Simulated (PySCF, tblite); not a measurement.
# C₄H₃BF₂S: Lewis adducts

Aim: compute the Lewis adducts of C₄H₃BF₂S (`FB(F)c1ccsc1`).

Programs: tblite 0.8.0 and PySCF 2.14.0, with routines of our own; each step states its level. All values are computed. Atoms count from 0.

## 1. The system as given

11 atoms, charge 0, multiplicity 1; geometry from: start built from the parent or by distance geometry.

## 2. Relaxing the molecule with GFN2-xTB

Job settings and geometry (Å):

```
{"job": {"kind": "relax", "xc": "GFN2-xTB", "basis": "xTB"}, "charge": 0, "multiplicity": 1}
F      2.822100     0.986100     0.022600
B      1.880000    -0.117400    -0.016600
F      2.429800    -1.481200    -0.009000
C      0.342000     0.135500    -0.017200
C     -0.603800    -0.919800    -0.005600
C     -1.925300    -0.470300    -0.024600
S     -1.892800     1.217200    -0.000500
C     -0.210800     1.399200     0.025700
H     -0.330700    -1.973400    -0.033300
H     -2.805600    -1.097200    -0.024100
H      0.306000     2.326800     0.030800
```

Run with:

```
$ OMP_NUM_THREADS=1 python redox_run.py task.json out
```

One launch serves the whole session: the jobs run in the order shown.

The log of the run:

```text
step      E/eV     max force
  0    -655.43244    3.718
  1    -655.95771    2.563
  2    -656.13014    2.523
  3    -656.20697    0.556
  4    -656.23254    0.407
  5    -656.25187    0.202
  6    -656.25370    0.121
  7    -656.25558    0.106
  8    -656.25630    0.102
  9    -656.25695    0.074
 10    -656.25732    0.073
 11    -656.25768    0.060
 12    -656.25785    0.030
 13    -656.25791    0.017
 14    -656.25794    0.014
 15    -656.25796    0.015
 16    -656.25798    0.014
 17    -656.25801    0.020
 18    -656.25804    0.021
 19    -656.25807    0.019
 20    -656.25811    0.017
 21    -656.25815    0.016
 22    -656.25818    0.013
 23    -656.25821    0.015
 24    -656.25823    0.019
 25    -656.25826    0.016
 26    -656.25828    0.011
 27    -656.25829    0.005
```

The steps of the relaxation:

| step | energy from step 0 (eV) | largest force (eV/Å) |
| --- | --- | --- |
| 0 | 0.0000 | 3.7184 |
| 1 | -0.5253 | 2.5633 |
| 2 | -0.6977 | 2.5233 |
| 3 | -0.7745 | 0.5562 |
| 4 | -0.8001 | 0.4071 |
| 5 | -0.8194 | 0.2021 |
| 6 | -0.8213 | 0.1213 |
| 7 | -0.8231 | 0.1065 |
| 8 | -0.8239 | 0.1017 |
| 9 | -0.8245 | 0.0744 |
| 10 | -0.8249 | 0.0729 |
| 11 | -0.8252 | 0.0598 |
| 12 | -0.8254 | 0.0297 |
| 13 | -0.8255 | 0.0168 |
| 14 | -0.8255 | 0.0141 |
| 15 | -0.8255 | 0.0149 |
| 16 | -0.8255 | 0.0136 |
| 17 | -0.8256 | 0.0199 |
| 18 | -0.8256 | 0.0210 |
| 19 | -0.8256 | 0.0193 |
| 20 | -0.8257 | 0.0175 |
| 21 | -0.8257 | 0.0158 |
| 22 | -0.8257 | 0.0127 |
| 23 | -0.8258 | 0.0154 |
| 24 | -0.8258 | 0.0188 |
| 25 | -0.8258 | 0.0162 |
| 26 | -0.8258 | 0.0110 |
| 27 | -0.8258 | 0.0051 |

Close pairs (by a distance rule), those that changed most:

| bond | before (Å) | after (Å) | change (Å) |
| --- | --- | --- | --- |
| B1–F2 | 1.470 | 1.321 | -0.149 |
| F0–B1 | 1.451 | 1.322 | -0.129 |
| C4–C5 | 1.396 | 1.352 | -0.044 |
| C5–S6 | 1.688 | 1.723 | +0.035 |
| B1–C3 | 1.559 | 1.540 | -0.018 |
| C4–H8 | 1.089 | 1.075 | -0.014 |
| S6–C7 | 1.692 | 1.705 | +0.013 |
| C3–C4 | 1.417 | 1.429 | +0.012 |

The end geometry stands in the next job.

## 3. Harmonic vibrations with GFN2-xTB

Job settings and geometry (Å):

```
{"job": {"kind": "ir", "xc": "GFN2-xTB", "basis": "xTB"}, "charge": 0, "multiplicity": 1}
F      2.774001     0.870908     0.015042
B      1.901545    -0.122749    -0.000023
F      2.451825    -1.323577    -0.014380
C      0.377796     0.101937    -0.001562
C     -0.604229    -0.935682    -0.019042
C     -1.872889    -0.467766    -0.016694
S     -1.925302     1.253820     0.007136
C     -0.222029     1.337847     0.012584
H     -0.346564    -1.978922    -0.032837
H     -2.789543    -1.022739    -0.028216
H      0.266238     2.292265     0.026063
```

The log of the run:

```text
mode    cm-1     km/mol
  1      63.8      0.08
  2     115.0      0.89
  3     128.8      2.25
  4     309.5      8.54
  5     392.1      1.62
  6     409.9      2.70
  7     488.6     43.25
  8     539.9     15.62
  9     616.7     65.61
 10     625.1      4.44
 11     759.6      0.01
 12     770.1     10.30
 13     811.3      0.75
 14     846.6      1.67
 15     874.5     50.42
 16     886.7      2.01
 17    1075.4     46.30
 18    1079.5      3.80
 19    1158.9      5.86
 20    1251.3    329.28
 21    1262.0    316.11
 22    1365.1    169.99
 23    1436.4    298.76
 24    1524.7     69.63
 25    3139.9      5.52
 26    3164.0      0.60
 27    3168.0      4.41
ZPE 169.052  H(298)-E 190.787  G(298)-E 84.040 kJ/mol  S 358.03 J/(mol K)
```

The strongest bands and the atoms that carry them (share of the mass-weighted mode):

| cm⁻¹ | km/mol | atoms |
| --- | --- | --- |
| 617 | 65.6 | C3 46 %, B1 25 % |
| 874 | 50.4 | C7 42 %, S6 14 %, C5 12 %, H10 10 % |
| 1075 | 46.3 | H9 46 %, H10 18 %, C3 11 % |
| 1251 | 329.3 | B1 53 %, F0 17 % |
| 1262 | 316.1 | B1 62 %, F2 19 % |
| 1365 | 170.0 | C3 49 %, C4 20 %, B1 14 % |
| 1436 | 298.8 | C3 39 %, C7 24 %, C5 16 %, C4 12 % |
| 1525 | 69.6 | C4 40 %, C5 27 %, C3 17 % |

## 4. Relaxing the molecule at PBE0-D3(BJ)/ma-def2-SVP

The job, as its differences from that of step 3:

```diff
@@ -1,2 +1,2 @@
-{"job": {"kind": "ir", "xc": "GFN2-xTB", "basis": "xTB"}, "charge": 0, "multiplicity": 1}
+{"job": {"xc": "PBE0", "basis": "ma-def2-SVP", "d3": "d3bj", "grid": 1, "kind": "geom"}, "charge": 0, "multiplicity": 1}
 F      2.774001     0.870908     0.015042
```

The log of the run:

```text
step   0  E = -776.15848395  max force = 0.012284
step   1  E = -776.16000388  max force = 0.002876
step   2  E = -776.16006806  max force = 0.000407
step   3  E = -776.16008764  max force = 0.000796
step   4  E = -776.16007993  max force = 0.001485
step   5  E = -776.16009947  max force = 0.000399
optimisation converged
```

It took 57 s on 1 thread of Arm Neoverse V1, shared host; peak memory 0.61 GiB.

Step by step:

| step | energy from step 0 (eV) | largest force component (eV/Å) |
| --- | --- | --- |
| 0 | 0.0000 | 0.6317 |
| 1 | -0.0414 | 0.1479 |
| 2 | -0.0431 | 0.0209 |
| 3 | -0.0436 | 0.0409 |
| 4 | -0.0434 | 0.0764 |
| 5 | -0.0440 | 0.0205 |

Close pairs (by a distance rule), those that changed most:

| bond | before (Å) | after (Å) | change (Å) |
| --- | --- | --- | --- |
| C7–H10 | 1.072 | 1.090 | +0.018 |
| C5–H9 | 1.072 | 1.089 | +0.017 |
| C4–H8 | 1.075 | 1.091 | +0.016 |
| C4–C5 | 1.352 | 1.367 | +0.014 |
| C3–C7 | 1.374 | 1.381 | +0.008 |
| C3–C4 | 1.429 | 1.433 | +0.005 |
| B1–F2 | 1.321 | 1.325 | +0.004 |
| F0–B1 | 1.322 | 1.326 | +0.004 |

The end geometry stands in the next job.

| at the end point | value |
| --- | --- |
| point group (found at 0.08 Å tolerance) | Cs |
| rotational constants (GHz, main isotopes) | 4.237, 1.043, 0.837 |
| dipole moment (D) | 2.15 |

## 5. Single point (C₄H₃BF₂S): wB97X-D3(BJ)/ma-def2-SVP

Geometry: PBE0-D3(BJ)/ma-def2-SVP.

Job settings and geometry (Å):

```
{"job": {"kind": "sp", "xc": "wB97X", "basis": "ma-def2-SVP", "d3": "d3bj", "grid": 2}, "charge": 0, "multiplicity": 1}
F      2.817598     0.672640    -0.007182
B      1.890534    -0.275706    -0.006770
F      2.326223    -1.527499    -0.011557
C      0.390553     0.060038    -0.001264
C     -0.679988    -0.893077    -0.008533
C     -1.915217    -0.308239    -0.007960
S     -1.797798     1.410521     0.002145
C     -0.091762     1.354527     0.004652
H     -0.526098    -1.973061    -0.013752
H     -2.891742    -0.790210    -0.013462
H      0.489942     2.276078     0.011276
```

The log of the run:

```text
coarse grid: 11088 points
cycle   1  E = -776.6292120998  dE =  1.589e+00  |g| = 6.268e-01  |ddm| = 7.934e+00
cycle   2  E = -776.6582096102  dE = -2.900e-02  |g| = 6.126e-01  |ddm| = 3.944e+00
cycle   3  E = -776.7160618444  dE = -5.785e-02  |g| = 5.080e-02  |ddm| = 5.973e-01
cycle   4  E = -776.7167944522  dE = -7.326e-04  |g| = 1.969e-02  |ddm| = 4.304e-01
cycle   5  E = -776.7168968766  dE = -1.024e-04  |g| = 8.636e-03  |ddm| = 1.858e-01
cycle   6  E = -776.7169171652  dE = -2.029e-05  |g| = 1.456e-03  |ddm| = 3.658e-02
cycle   7  E = -776.7169185242  dE = -1.359e-06  |g| = 6.000e-04  |ddm| = 2.307e-02
final grid: 107112 points
cycle   8  E = -776.8054683765  dE = -3.217e-05  |g| = 6.851e-03  |ddm| = 1.086e-01
cycle   9  E = -776.8054688926  dE = -5.161e-07  |g| = 6.852e-03  |ddm| = 1.990e-02
cycle  10  E = -776.8054759992  dE = -7.107e-06  |g| = 2.528e-04  |ddm| = 6.843e-03
cycle  11  E = -776.8054760117  dE = -1.250e-08  |g| = 1.894e-04  |ddm| = 1.319e-03
cycle  12  E = -776.8054760214  dE = -9.735e-09  |g| = 2.752e-05  |ddm| = 6.311e-04
converged SCF energy = -776.8054760214
```

Run time: 7.2 s. Hardware: 1 thread of Arm Neoverse V1, shared host; peak memory 0.83 GiB.

## 6. Geometry optimisation with GFN2-xTB

This step treats C₄H₄BF₂S−, `F[BH-](F)c1ccsc1`.

Job settings and geometry (Å):

```
{"job": {"kind": "relax", "xc": "GFN2-xTB", "basis": "xTB"}, "charge": -1, "multiplicity": 1}
F      2.833800     0.666500    -0.012500
B      1.879800    -0.267100    -0.029800
F      2.343700    -1.535100    -0.008400
C      0.388100     0.074700    -0.021900
C     -0.683200    -0.896900     0.002800
C     -1.926200    -0.310000    -0.016700
S     -1.797400     1.416300    -0.008900
C     -0.080300     1.363500     0.009700
H     -0.517100    -1.979900    -0.015000
H     -2.901100    -0.792900    -0.008200
H      0.483000     2.272100     0.004400
H      2.002700    -0.219600    -1.217300
```

The log of the run:

```text
step      E/eV     max force
  0    -674.19429    5.716
  1    -675.23965    3.552
  2    -676.02452    1.798
  3    -676.17265    1.292
  4    -676.27947    1.129
  5    -676.33737    0.628
  6    -676.36662    0.649
  7    -676.38286    0.485
  8    -676.39477    0.272
  9    -676.39955    0.264
 10    -676.40816    0.354
 11    -676.41598    0.372
 12    -676.42315    0.258
 13    -676.42865    0.215
 14    -676.43252    0.160
 15    -676.43507    0.129
 16    -676.43685    0.134
 17    -676.43845    0.151
 18    -676.44080    0.162
 19    -676.44443    0.222
 20    -676.44908    0.233
 21    -676.45319    0.215
 22    -676.45590    0.136
 23    -676.45750    0.104
 24    -676.45868    0.124
 25    -676.45968    0.101
 26    -676.46032    0.058
 27    -676.46075    0.063
 28    -676.46109    0.060
 29    -676.46140    0.048
 30    -676.46159    0.034
 31    -676.46168    0.023
 32    -676.46173    0.021
 33    -676.46177    0.016
 34    -676.46180    0.019
 35    -676.46183    0.015
 36    -676.46186    0.010
 37    -676.46187    0.010
 38    -676.46188    0.010
 39    -676.46190    0.013
 40    -676.46192    0.012
 41    -676.46194    0.010
 42    -676.46195    0.014
 43    -676.46198    0.020
 44    -676.46202    0.025
 45    -676.46209    0.027
 46    -676.46218    0.025
 47    -676.46228    0.029
 48    -676.46238    0.030
 49    -676.46251    0.029
 50    -676.46268    0.039
 51    -676.46286    0.034
 52    -676.46303    0.032
 53    -676.46317    0.031
 54    -676.46330    0.030
 55    -676.46341    0.025
 56    -676.46350    0.025
 57    -676.46357    0.023
 58    -676.46365    0.025
 59    -676.46372    0.026
 60    -676.46379    0.046
 61    -676.46387    0.025
 62    -676.46395    0.018
 63    -676.46400    0.025
 64    -676.46411    0.032
 65    -676.46421    0.031
 66    -676.46431    0.025
 67    -676.46441    0.026
 68    -676.46455    0.037
 69    -676.46474    0.038
 70    -676.46487    0.025
 71    -676.46491    0.014
 72    -676.46488    0.031
 73    -676.46494    0.009
```

Step by step: (not every step is listed)

| step | energy from step 0 (eV) | largest force (eV/Å) |
| --- | --- | --- |
| 0 | 0.0000 | 5.7158 |
| 1 | -1.0454 | 3.5518 |
| 2 | -1.8302 | 1.7977 |
| 3 | -1.9784 | 1.2919 |
| 4 | -2.0852 | 1.1289 |
| 5 | -2.1431 | 0.6278 |
| 6 | -2.1723 | 0.6490 |
| 7 | -2.1886 | 0.4853 |
| 8 | -2.2005 | 0.2715 |
| 14 | -2.2382 | 0.1596 |
| 20 | -2.2548 | 0.2332 |
| 26 | -2.2660 | 0.0578 |
| 32 | -2.2674 | 0.0206 |
| 38 | -2.2676 | 0.0105 |
| 44 | -2.2677 | 0.0251 |
| 50 | -2.2684 | 0.0387 |
| 56 | -2.2692 | 0.0251 |
| 62 | -2.2697 | 0.0182 |
| 68 | -2.2703 | 0.0370 |
| 69 | -2.2704 | 0.0381 |
| 70 | -2.2706 | 0.0247 |
| 71 | -2.2706 | 0.0138 |
| 72 | -2.2706 | 0.0311 |
| 73 | -2.2706 | 0.0094 |

Distances of close pairs at the start and the end, largest changes first:

| bond | before (Å) | after (Å) | change (Å) |
| --- | --- | --- | --- |
| B1–C3 | 1.530 | 1.635 | +0.105 |
| F0–B1 | 1.335 | 1.418 | +0.083 |
| B1–F2 | 1.350 | 1.420 | +0.070 |
| S6–C7 | 1.718 | 1.748 | +0.030 |
| B1–H11 | 1.195 | 1.219 | +0.024 |
| C3–C7 | 1.372 | 1.349 | -0.023 |
| C4–C5 | 1.375 | 1.353 | -0.021 |
| C3–C4 | 1.446 | 1.426 | -0.021 |

The next job starts from the end point, and lists it.

## 7. Harmonic vibrations with GFN2-xTB

Job settings and geometry (Å):

```
{"job": {"kind": "ir", "xc": "GFN2-xTB", "basis": "xTB"}, "charge": -1, "multiplicity": 1}
F      2.778285     0.805859     0.003521
B      1.948208    -0.291447    -0.340791
F      2.296138    -1.370071     0.515496
C      0.375169     0.094831    -0.115119
C     -0.692173    -0.850030    -0.142668
C     -1.919784    -0.306032     0.027038
S     -1.841888     1.407532     0.227591
C     -0.101744     1.341179     0.080164
H     -0.530406    -1.906378    -0.279847
H     -2.880328    -0.788199     0.051146
H      0.441105     2.262563     0.151551
H      2.153181    -0.608067    -1.499702
```

The log of the run:

```text
mode    cm-1     km/mol
  1      25.0      0.27
  2     111.1      1.07
  3     128.4      1.59
  4     278.2      9.05
  5     348.1      0.72
  6     394.6      0.38
  7     436.3      3.56
  8     512.6      6.08
  9     598.9     12.00
 10     665.6     34.38
 11     729.2      9.78
 12     743.7     12.49
 13     791.4     39.85
 14     813.7     33.42
 15     843.2      2.92
 16     848.0    122.79
 17     860.3    119.21
 18     901.5     41.11
 19    1061.0    345.96
 20    1073.4    167.50
 21    1078.8      5.97
 22    1103.1     75.71
 23    1160.5     30.68
 24    1327.3     33.34
 25    1447.9     57.49
 26    1540.8     26.48
 27    2208.0    474.82
 28    3097.3     34.57
 29    3113.1     79.06
 30    3157.4     23.51
ZPE 187.805  H(298)-E 210.688  G(298)-E 101.371 kJ/mol  S 366.65 J/(mol K)
```

Which atoms move in the most intense modes:

| cm⁻¹ | km/mol | atoms |
| --- | --- | --- |
| 848 | 122.8 | B1 54 %, F2 20 %, H11 11 % |
| 860 | 119.2 | B1 41 %, F0 19 %, C5 10 % |
| 1061 | 346.0 | H11 63 %, B1 15 % |
| 1073 | 167.5 | H11 77 %, B1 16 % |
| 1103 | 75.7 | H10 52 %, B1 10 % |
| 1448 | 57.5 | C4 28 %, C3 26 %, C5 23 %, C7 19 % |
| 2208 | 474.8 | H11 94 % |
| 3113 | 79.1 | H9 67 %, H8 24 % |

## 8. Optimising the geometry at PBE0-D3(BJ)/ma-def2-SVP

This step treats C4H4BF2S−, `F[BH-](F)c1ccsc1`.

The job, as its differences from that of step 7:

```diff
@@ -1,2 +1,2 @@
-{"job": {"kind": "ir", "xc": "GFN2-xTB", "basis": "xTB"}, "charge": -1, "multiplicity": 1}
+{"job": {"xc": "PBE0", "basis": "ma-def2-SVP", "d3": "d3bj", "grid": 1, "kind": "geom"}, "charge": -1, "multiplicity": 1}
 F      2.778285     0.805859     0.003521
```

The log of the run:

```text
step   0  E = -776.79359900  max force = 0.017871
step   1  E = -776.79605175  max force = 0.002463
step   2  E = -776.79611627  max force = 0.000233
step   3  E = -776.79611797  max force = 0.000167
optimisation converged
```

Wall time 41 s (1 thread of Arm Neoverse V1, shared host); peak memory 0.64 GiB.

Along the way:

| step | energy from step 0 (eV) | largest force component (eV/Å) |
| --- | --- | --- |
| 0 | 0.0000 | 0.9190 |
| 1 | -0.0667 | 0.1267 |
| 2 | -0.0685 | 0.0120 |
| 3 | -0.0685 | 0.0086 |

Distances of close pairs at the start and the end, largest changes first:

| bond | before (Å) | after (Å) | change (Å) |
| --- | --- | --- | --- |
| B1–H11 | 1.219 | 1.252 | +0.033 |
| C3–C7 | 1.349 | 1.371 | +0.022 |
| C7–H10 | 1.072 | 1.090 | +0.019 |
| C4–C5 | 1.353 | 1.371 | +0.018 |
| C4–H8 | 1.077 | 1.093 | +0.016 |
| C5–H9 | 1.075 | 1.090 | +0.015 |
| B1–F2 | 1.420 | 1.435 | +0.015 |
| F0–B1 | 1.418 | 1.433 | +0.014 |

The end geometry stands in the next job.

| at the end point | value |
| --- | --- |
| point group (found at 0.08 Å tolerance) | C1 |
| rotational constants (GHz, main isotopes) | 3.889, 1.023, 0.836 |

## 9. Single point (C₄H₄BF₂S−): wB97X-D3(BJ)/ma-def2-SVP

Geometry: PBE0-D3(BJ)/ma-def2-SVP.

Job settings and geometry (Å):

```
{"job": {"kind": "sp", "xc": "wB97X", "basis": "ma-def2-SVP", "d3": "d3bj", "grid": 2}, "charge": -1, "multiplicity": 1}
F      2.755835     0.863721     0.055183
B      1.963013    -0.274627    -0.303285
F      2.309127    -1.372580     0.553907
C      0.383852     0.085192    -0.112480
C     -0.694086    -0.862842    -0.148607
C     -1.943217    -0.317325    -0.001189
S     -1.848228     1.395238     0.188018
C     -0.116259     1.348894     0.068325
H     -0.529497    -1.935758    -0.278222
H     -2.909922    -0.821737     0.011720
H      0.455207     2.274701     0.140794
H      2.198265    -0.592658    -1.491084
```

The log of the run:

```text
coarse grid: 11712 points
cycle   1  E = -777.2459386384  dE =  1.205e+00  |g| = 7.184e-01  |ddm| = 7.826e+00
cycle   2  E = -777.2691724183  dE = -2.323e-02  |g| = 7.679e-01  |ddm| = 5.197e+00
cycle   3  E = -777.3630337386  dE = -9.386e-02  |g| = 4.005e-02  |ddm| = 1.055e+00
cycle   4  E = -777.3638500119  dE = -8.163e-04  |g| = 1.758e-02  |ddm| = 5.477e-01
cycle   5  E = -777.3639491444  dE = -9.913e-05  |g| = 8.476e-03  |ddm| = 1.617e-01
cycle   6  E = -777.3639708065  dE = -2.166e-05  |g| = 1.806e-03  |ddm| = 6.098e-02
cycle   7  E = -777.3639732022  dE = -2.396e-06  |g| = 1.208e-03  |ddm| = 2.144e-02
final grid: 112488 points
cycle   8  E = -777.4518545410  dE = -3.104e-05  |g| = 6.904e-03  |ddm| = 8.380e-02
cycle   9  E = -777.4518550831  dE = -5.421e-07  |g| = 7.058e-03  |ddm| = 1.895e-02
cycle  10  E = -777.4518626625  dE = -7.579e-06  |g| = 3.319e-04  |ddm| = 7.797e-03
cycle  11  E = -777.4518627046  dE = -4.208e-08  |g| = 2.014e-04  |ddm| = 1.562e-03
cycle  12  E = -777.4518627182  dE = -1.355e-08  |g| = 5.323e-05  |ddm| = 7.465e-04
cycle  13  E = -777.4518627196  dE = -1.456e-09  |g| = 2.088e-05  |ddm| = 2.527e-04
converged SCF energy = -777.4518627196
```

Wall time 8.4 s (1 thread of Arm Neoverse V1, shared host); peak memory 0.87 GiB.

## 10. Single point (C₄H₄BF₂S−): wB97X-D3(BJ)/ma-def2-SVP in dichloromethane

Geometry: PBE0-D3(BJ)/ma-def2-SVP.

The job, as its differences from that of step 9:

```diff
@@ -1,2 +1,2 @@
-{"job": {"kind": "sp", "xc": "wB97X", "basis": "ma-def2-SVP", "d3": "d3bj", "grid": 2}, "charge": -1, "multiplicity": 1}
+{"job": {"kind": "sp", "xc": "wB97X", "basis": "ma-def2-SVP", "d3": "d3bj", "grid": 2, "solvent": "dichloromethane"}, "charge": -1, "multiplicity": 1}
 F      2.755835     0.863721     0.055183
```

The log of the run:

```text
final grid: 112488 points
cycle   1  E = -777.5304484429  dE = -2.018e-03  |g| = 3.364e-02  |ddm| = 9.763e-01
cycle   2  E = -777.5306575207  dE = -2.091e-04  |g| = 2.607e-02  |ddm| = 2.747e-01
cycle   3  E = -777.5308528096  dE = -1.953e-04  |g| = 4.942e-03  |ddm| = 7.047e-02
cycle   4  E = -777.5308662344  dE = -1.342e-05  |g| = 1.776e-03  |ddm| = 5.182e-02
cycle   5  E = -777.5308675694  dE = -1.335e-06  |g| = 5.056e-04  |ddm| = 1.109e-02
cycle   6  E = -777.5308676751  dE = -1.057e-07  |g| = 1.563e-04  |ddm| = 3.309e-03
cycle   7  E = -777.5308676904  dE = -1.531e-08  |g| = 6.553e-05  |ddm| = 2.005e-03
cycle   8  E = -777.5308676925  dE = -2.114e-09  |g| = 2.454e-05  |ddm| = 5.252e-04
converged SCF energy = -777.5308676925
```

It took 8.1 s on 1 thread of Arm Neoverse V1, shared host; peak memory 0.96 GiB.

## 11. Single point (C₄H₃BF₂S): wB97X-D3(BJ)/ma-def2-SVP in dichloromethane

Geometry: PBE0-D3(BJ)/ma-def2-SVP.

Job settings and geometry (Å):

```
{"job": {"kind": "sp", "xc": "wB97X", "basis": "ma-def2-SVP", "d3": "d3bj", "grid": 2, "solvent": "dichloromethane"}, "charge": 0, "multiplicity": 1}
F      2.817598     0.672640    -0.007182
B      1.890534    -0.275706    -0.006770
F      2.326223    -1.527499    -0.011557
C      0.390553     0.060038    -0.001264
C     -0.679988    -0.893077    -0.008533
C     -1.915217    -0.308239    -0.007960
S     -1.797798     1.410521     0.002145
C     -0.091762     1.354527     0.004652
H     -0.526098    -1.973061    -0.013752
H     -2.891742    -0.790210    -0.013462
H      0.489942     2.276078     0.011276
```

The log of the run:

```text
final grid: 107112 points
cycle   1  E = -776.8103254552  dE = -2.971e-04  |g| = 9.729e-03  |ddm| = 8.963e-01
cycle   2  E = -776.8103532759  dE = -2.782e-05  |g| = 6.738e-03  |ddm| = 1.992e-01
cycle   3  E = -776.8103637199  dE = -1.044e-05  |g| = 1.710e-03  |ddm| = 2.984e-02
cycle   4  E = -776.8103653219  dE = -1.602e-06  |g| = 5.830e-04  |ddm| = 3.206e-02
cycle   5  E = -776.8103654598  dE = -1.379e-07  |g| = 1.681e-04  |ddm| = 3.117e-03
cycle   6  E = -776.8103654810  dE = -2.122e-08  |g| = 7.732e-05  |ddm| = 1.177e-03
cycle   7  E = -776.8103654861  dE = -5.108e-09  |g| = 2.701e-05  |ddm| = 5.305e-04
converged SCF energy = -776.8103654861
```

It took 6.8 s on 1 thread of Arm Neoverse V1, shared host; peak memory 0.9 GiB.

[end of part 1 of 3]
